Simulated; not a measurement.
# In3Se: properties of a relaxed candidate, part 3 of 4

Aim: for this structure of In3Se, compute bands, density of states and charges, tighten the relaxation, test it by its phonons and see how the gap depends on the functional.

DFT PBE, scalar-relativistic, plane waves, PAW.

**6. Phonon dispersion**

File input.yaml:

```yaml
crystal:
  lattice:
    - [4.0004950907, 0.0, 0.0]
    - [-2.0002475454, 3.4645303762, 0.0]
    - [0.0, 0.0, 8.2848380646]
  atoms:
    - { symbol: In, position: [0.0, 0.0, 0.5] }
    - { symbol: In, position: [0.3333333333, 0.6666666667, 0.2215708549] }
    - { symbol: In, position: [0.6666666667, 0.3333333333, 0.7784291451] }
    - { symbol: Se, position: [0.0, 0.0, 0.0] }
basis:
  ecutwfc: 420
kpoints:
  mp_grid: { grid: [12, 12, 6] }
hamiltonian:
  xc: pbe
scf:
  occupations: { method: fermi_dirac, width: 0.15 }
output:
  eigenvalues: true
phonons:
  method: dfpt
  eigenvectors: true
  qmesh: [2, 2, 1]
  temperatures: { t_max: 1000, t_step: 100 }
  qpath:
    path:
      - [[0.0, 0.0, 0.0], [0.5, 0.0, 0.0], [0.33333333, 0.33333333, 0.0], [0.0, 0.0, 0.0], [0.0, 0.0, 0.5], [0.5, 0.0, 0.5], [0.33333333, 0.33333333, 0.5], [0.0, 0.0, 0.5]]
      - [[0.5, 0.0, 0.5], [0.5, 0.0, 0.0]]
      - [[0.33333333, 0.33333333, 0.5], [0.33333333, 0.33333333, 0.0]]
    npoints: 8
```

On the command line:

```
$ dft run input.yaml --threads 1 --pin off --max-ram 2560MiB --backend cpu --events-out ev --progress --plain --runs-dir out
```

The program printed:

```text
Warning: RAYON_NUM_THREADS=1 ignored (pool sized by the plan → 1); use --threads N
band count auto-derived: 34 (N_el = 55.0; filled up to band 28; 33 by the electrons, moments and atoms)
Engine: dft, x86_64-unknown-linux-gnu
Pseudopotentials: kind: paw
Pseudopotential: In, paw, valence charge 13, recommended cutoff 420 eV (normal), In.paw
Pseudopotential: Se, paw, valence charge 16, recommended cutoff 420 eV (normal), Se.paw
Functional definition: PBE
  parameter kappa = 0.804
  parameter beta = 0.06672455060314922
  exchange = pbe_x(kappa = kappa, mu = beta*pi^2/3)
  correlation = pbe_c(beta = beta)
Crystal: 4 atoms, lattice volume = 114.827 Å³
Basis set: ecut = 420 eV, 2259 PW (Γ), exchange–correlation on 54×54×120 points (8 copies of the dense FFT grid, shifted against one another)
Bands: 34, of which v1, the nominal top of the filled ones, is band 28 counted from 1 (27 counted from 0)
Symmetry: 12 space group operations
k-points: 100 of 864
Non-local potential: In, projectors of the file, l = 0: 2, l = 1: 2, l = 2: 2, l = 3: 2
Non-local potential: Se, projectors of the file, l = 0: 2, l = 1: 2, l = 2: 3, l = 3: 1
PAW form: soft (Blöchl's): semilocal exchange-correlation on the pseudo side does not see the compensation charge
PAW one-centre angular grid: In, 590 points (default); XC on 64 Gauss nodes
PAW one-centre angular grid: Se, 590 points (default); XC on 64 Gauss nodes
Initial density: superposition of atomic densities (neutral atoms: chi_scale 0, normalization atom), corrected by the library's trained network
Initial wavefunctions: pseudopotential atomic-orbital guess
Functional: x = pbe(κ = 0.804, μ = 0.2195149727645171), c = pbe(β = 0.06672455060314922)
SCF iter   1: F=—  HF=-22263.375228 eV  |F-HF|=—  |Δ(HF+E_count)|=         —  Δρ=1.86e-3  dr2=5.60e-3  ethr=1.77e-3  ⟨swp⟩=6.3  Hψ=13635  notcnv=0
preconditioner: auto → Kerker (q_TF=auto, 2.413 Å⁻¹)  [metal: Δε(μ)=0.011 eV  Ē_g=14.383 eV  σ=0.150 eV  W_gap=0.02  n_scr=36 (ndim 8)  ℏωp=23.2 eV  f_vac=0.000  D(μ)=1.83/eV (n_scr^D=4)]
SCF iter   2: F=—  HF=-22263.371656 eV  |F-HF|=—  |Δ(HF+E_count)|=   3.57e-3  Δρ=1.03e-3  dr2=2.04e-3  ethr=1.02e-5  ⟨swp⟩=2.0  Hψ=5843  notcnv=0
SCF iter   3: F=—  HF=-22263.371527 eV  |F-HF|=—  |Δ(HF+E_count)|=   1.29e-4  Δρ=5.04e-4  dr2=3.65e-4  ethr=3.70e-6  ⟨swp⟩=2.4  Hψ=5658  notcnv=0
SCF iter   4: F=—  HF=-22263.371475 eV  |F-HF|=—  |Δ(HF+E_count)|=   5.18e-5  Δρ=2.28e-4  dr2=1.05e-4  ethr=6.64e-7  ⟨swp⟩=2.9  Hψ=6131  notcnv=0
SCF iter   5: F=—  HF=-22263.371472 eV  |F-HF|=—  |Δ(HF+E_count)|=   3.26e-6  Δρ=7.04e-5  dr2=2.76e-5  ethr=1.90e-7  ⟨swp⟩=2.0  Hψ=6133  notcnv=0
SCF iter   6: F=—  HF=-22263.371466 eV  |F-HF|=—  |Δ(HF+E_count)|=   6.25e-6  Δρ=6.65e-5  dr2=7.06e-6  ethr=5.02e-8  ⟨swp⟩=2.0  Hψ=6134  notcnv=0
SCF iter   7: F=—  HF=-22263.371466 eV  |F-HF|=—  |Δ(HF+E_count)|=   2.32e-7  Δρ=1.27e-5  dr2=7.78e-7  ethr=1.28e-8  ⟨swp⟩=2.0  Hψ=5641  notcnv=0
SCF iter   8: F=—  HF=-22263.371466 eV  |F-HF|=—  |Δ(HF+E_count)|=   2.92e-7  Δρ=5.96e-6  dr2=6.78e-8  ethr=1.41e-9  ⟨swp⟩=2.0  Hψ=3601  notcnv=0
SCF iter   9: F=—  HF=-22263.371466 eV  |F-HF|=—  |Δ(HF+E_count)|=   1.02e-8  Δρ=1.63e-6  dr2=4.95e-9  ethr=1.23e-10  ⟨swp⟩=2.0  Hψ=5611  notcnv=0
SCF iter  10: F=—  HF=-22263.371466 eV  |F-HF|=—  |Δ(HF+E_count)|=  3.64e-12  Δρ=6.08e-7  dr2=9.02e-10  ethr=9.01e-12  ⟨swp⟩=2.5  Hψ=5719  notcnv=0
SCF iter  11: F=—  HF=-22263.371466 eV  |F-HF|=—  |Δ(HF+E_count)|=  1.06e-10  Δρ=1.90e-7  dr2=7.87e-11  ethr=1.64e-12  ⟨swp⟩=2.9  Hψ=6508  notcnv=0
SCF iter  12: F=-22263.371466 eV  HF=-22263.371466 eV  |F-HF|=7.28e-12  |Δ(HF+E_count)|=  2.18e-11  Δρ=5.96e-8  dr2=6.29e-12  ethr=1.00e-12  ⟨swp⟩=5.0  Hψ=15717  notcnv=0
SCF 1 converged in 12 iterations: F = -22263.371466 eV  dr2 = 6.29e-12
phonons: the bands overlap, so this run is a metal and interpolates without the dipole-dipole term. If the crystal is really an insulator or semiconductor, its LO-TO splitting is missing
NSCF: frozen V_eff on 100 k-points
NSCF: frozen V_eff on 242 k-points
DFPT response loops at q = (0, 0, 0) (fractional): preconditioner auto → Kerker (q_TF=auto, 2.413 Å⁻¹) (partly filled bands, converged f_vac=0.000); β = 1.00, the filter's whole step (`scf.mixing.beta` (0.50) is not read by the response loops under this deck's `scf.mixing.preconditioner`; to damp them name `kerker` or `kerker_dos`, under which they read `scf.mixing.beta`, and type it under 1.00, their step now; both keys bind the ground state too); Broyden in place of MSR1
the response loops of the zone centre start from zero, take more passes and end by a threshold: the memory limit or budget leaves too little room for the subspace of the ground state's own states beside the solves, or none could be made (phonons.method)
NSCF: frozen V_eff on 484 k-points
DFPT response loops at q = (0, -0.5, 0) (fractional): mixed as the last ones told, above
phonons.qmesh, q = [0.0000, -0.5000, 0.0000]: its response loops start from zero, take more passes and end by a threshold: the memory limit or budget leaves too little room for the subspace of the ground state's own states beside the solves, or none could be made (phonons.method)
```

Run time: 31 min. Hardware: 1 thread of AMD EPYC 7R43 (Zen 3), shared host.

The run hit its time limit, so its numbers aren't used.

**7. Linear response at Γ**

Changes to input.yaml since step 6:

```diff
@@ -23,9 +23 @@
   eigenvectors: true
-  qmesh: [2, 2, 1]
-  temperatures: { t_max: 1000, t_step: 100 }
-  qpath:
-    path:
-      - [[0.0, 0.0, 0.0], [0.5, 0.0, 0.0], [0.33333333, 0.33333333, 0.0], [0.0, 0.0, 0.0], [0.0, 0.0, 0.5], [0.5, 0.0, 0.5], [0.33333333, 0.33333333, 0.5], [0.0, 0.0, 0.5]]
-      - [[0.5, 0.0, 0.5], [0.5, 0.0, 0.0]]
-      - [[0.33333333, 0.33333333, 0.5], [0.33333333, 0.33333333, 0.0]]
-    npoints: 8
```

On the command line:

```
$ dft run input.yaml --threads 1 --pin off --max-ram 2560MiB --backend cpu --events-out ev --progress --plain --runs-dir out
```

The program printed:

```text
Warning: RAYON_NUM_THREADS=1 ignored (pool sized by the plan → 1); use --threads N
band count auto-derived: 34 (N_el = 55.0; filled up to band 28; 33 by the electrons, moments and atoms)
Engine: dft, x86_64-unknown-linux-gnu
Pseudopotentials: kind: paw
Pseudopotential: In, paw, valence charge 13, recommended cutoff 420 eV (normal), In.paw
Pseudopotential: Se, paw, valence charge 16, recommended cutoff 420 eV (normal), Se.paw
Functional definition: PBE
  parameter kappa = 0.804
  parameter beta = 0.06672455060314922
  exchange = pbe_x(kappa = kappa, mu = beta*pi^2/3)
  correlation = pbe_c(beta = beta)
Crystal: 4 atoms, lattice volume = 114.827 Å³
Basis set: ecut = 420 eV, 2259 PW (Γ), exchange–correlation on 54×54×120 points (8 copies of the dense FFT grid, shifted against one another)
Bands: 34, of which v1, the nominal top of the filled ones, is band 28 counted from 1 (27 counted from 0)
Symmetry: 12 space group operations
k-points: 242 of 864 (irreducible under 2 space group operations, time reversal used)
Non-local potential: In, projectors of the file, l = 0: 2, l = 1: 2, l = 2: 2, l = 3: 2
Non-local potential: Se, projectors of the file, l = 0: 2, l = 1: 2, l = 2: 3, l = 3: 1
PAW form: soft (Blöchl's): semilocal exchange-correlation on the pseudo side does not see the compensation charge
PAW one-centre angular grid: In, 590 points (default); XC on 64 Gauss nodes
PAW one-centre angular grid: Se, 590 points (default); XC on 64 Gauss nodes
Initial density: superposition of atomic densities (neutral atoms: chi_scale 0, normalization atom), corrected by the library's trained network
Initial wavefunctions: pseudopotential atomic-orbital guess
Functional: x = pbe(κ = 0.804, μ = 0.2195149727645171), c = pbe(β = 0.06672455060314922)
SCF iter   1: F=—  HF=-22263.375206 eV  |F-HF|=—  |Δ(HF+E_count)|=         —  Δρ=1.86e-3  dr2=5.62e-3  ethr=1.77e-3  ⟨swp⟩=6.3  Hψ=32885  notcnv=0
preconditioner: auto → Kerker (q_TF=auto, 2.413 Å⁻¹)  [metal: Δε(μ)=0.011 eV  Ē_g=14.383 eV  σ=0.150 eV  W_gap=0.02  n_scr=36 (ndim 8)  ℏωp=23.2 eV  f_vac=0.000  D(μ)=1.83/eV (n_scr^D=4)]
SCF iter   2: F=—  HF=-22263.371652 eV  |F-HF|=—  |Δ(HF+E_count)|=   3.55e-3  Δρ=1.03e-3  dr2=2.03e-3  ethr=1.02e-5  ⟨swp⟩=2.0  Hψ=14102  notcnv=0
SCF iter   3: F=—  HF=-22263.371524 eV  |F-HF|=—  |Δ(HF+E_count)|=   1.29e-4  Δρ=5.02e-4  dr2=3.65e-4  ethr=3.69e-6  ⟨swp⟩=2.5  Hψ=13777  notcnv=0
SCF iter   4: F=—  HF=-22263.371475 eV  |F-HF|=—  |Δ(HF+E_count)|=   4.90e-5  Δρ=2.27e-4  dr2=1.05e-4  ethr=6.64e-7  ⟨swp⟩=3.0  Hψ=14877  notcnv=0
SCF iter   5: F=—  HF=-22263.371471 eV  |F-HF|=—  |Δ(HF+E_count)|=   3.29e-6  Δρ=7.01e-5  dr2=2.74e-5  ethr=1.90e-7  ⟨swp⟩=2.0  Hψ=14854  notcnv=0
SCF iter   6: F=—  HF=-22263.371467 eV  |F-HF|=—  |Δ(HF+E_count)|=   4.26e-6  Δρ=6.57e-5  dr2=7.02e-6  ethr=4.99e-8  ⟨swp⟩=2.0  Hψ=14841  notcnv=0
SCF iter   7: F=—  HF=-22263.371467 eV  |F-HF|=—  |Δ(HF+E_count)|=   6.30e-7  Δρ=1.28e-5  dr2=7.66e-7  ethr=1.28e-8  ⟨swp⟩=2.0  Hψ=13666  notcnv=0
SCF iter   8: F=—  HF=-22263.371466 eV  |F-HF|=—  |Δ(HF+E_count)|=   3.34e-7  Δρ=6.10e-6  dr2=6.83e-8  ethr=1.39e-9  ⟨swp⟩=2.0  Hψ=8731  notcnv=0
SCF iter   9: F=—  HF=-22263.371466 eV  |F-HF|=—  |Δ(HF+E_count)|=   1.09e-8  Δρ=1.60e-6  dr2=4.90e-9  ethr=1.24e-10  ⟨swp⟩=2.0  Hψ=13641  notcnv=0
SCF iter  10: F=—  HF=-22263.371466 eV  |F-HF|=—  |Δ(HF+E_count)|=  5.82e-11  Δρ=6.05e-7  dr2=8.92e-10  ethr=8.90e-12  ⟨swp⟩=2.4  Hψ=13259  notcnv=0
SCF iter  11: F=—  HF=-22263.371466 eV  |F-HF|=—  |Δ(HF+E_count)|=  9.09e-11  Δρ=1.90e-7  dr2=7.78e-11  ethr=1.62e-12  ⟨swp⟩=3.0  Hψ=16165  notcnv=0
SCF iter  12: F=-22263.371466 eV  HF=-22263.371466 eV  |F-HF|=1.09e-11  |Δ(HF+E_count)|=  2.18e-11  Δρ=5.99e-8  dr2=6.34e-12  ethr=1.00e-12  ⟨swp⟩=5.0  Hψ=38080  notcnv=0
SCF 1 converged in 12 iterations: F = -22263.371466 eV  dr2 = 6.34e-12
DFPT response loops at Γ: preconditioner auto → Kerker (q_TF=auto, 2.413 Å⁻¹) (partly filled bands, converged f_vac=0.000); β = 1.00, the filter's whole step (`scf.mixing.beta` (0.50) is not read by the response loops under this deck's `scf.mixing.preconditioner`; to damp them name `kerker` or `kerker_dos`, under which they read `scf.mixing.beta`, and type it under 1.00, their step now; both keys bind the ground state too); Broyden in place of MSR1
the run's response loops start from zero, take more passes and end by a threshold: the memory limit or budget leaves too little room for the subspace of the ground state's own states beside the solves, or none could be made (phonons.method)
```

Run time: 10 min. Hardware: 1 thread of AMD EPYC 7R43 (Zen 3), shared host.

Time ran out before the run ended; nothing from it is used below.

(Part 3 of 4 ends here.)
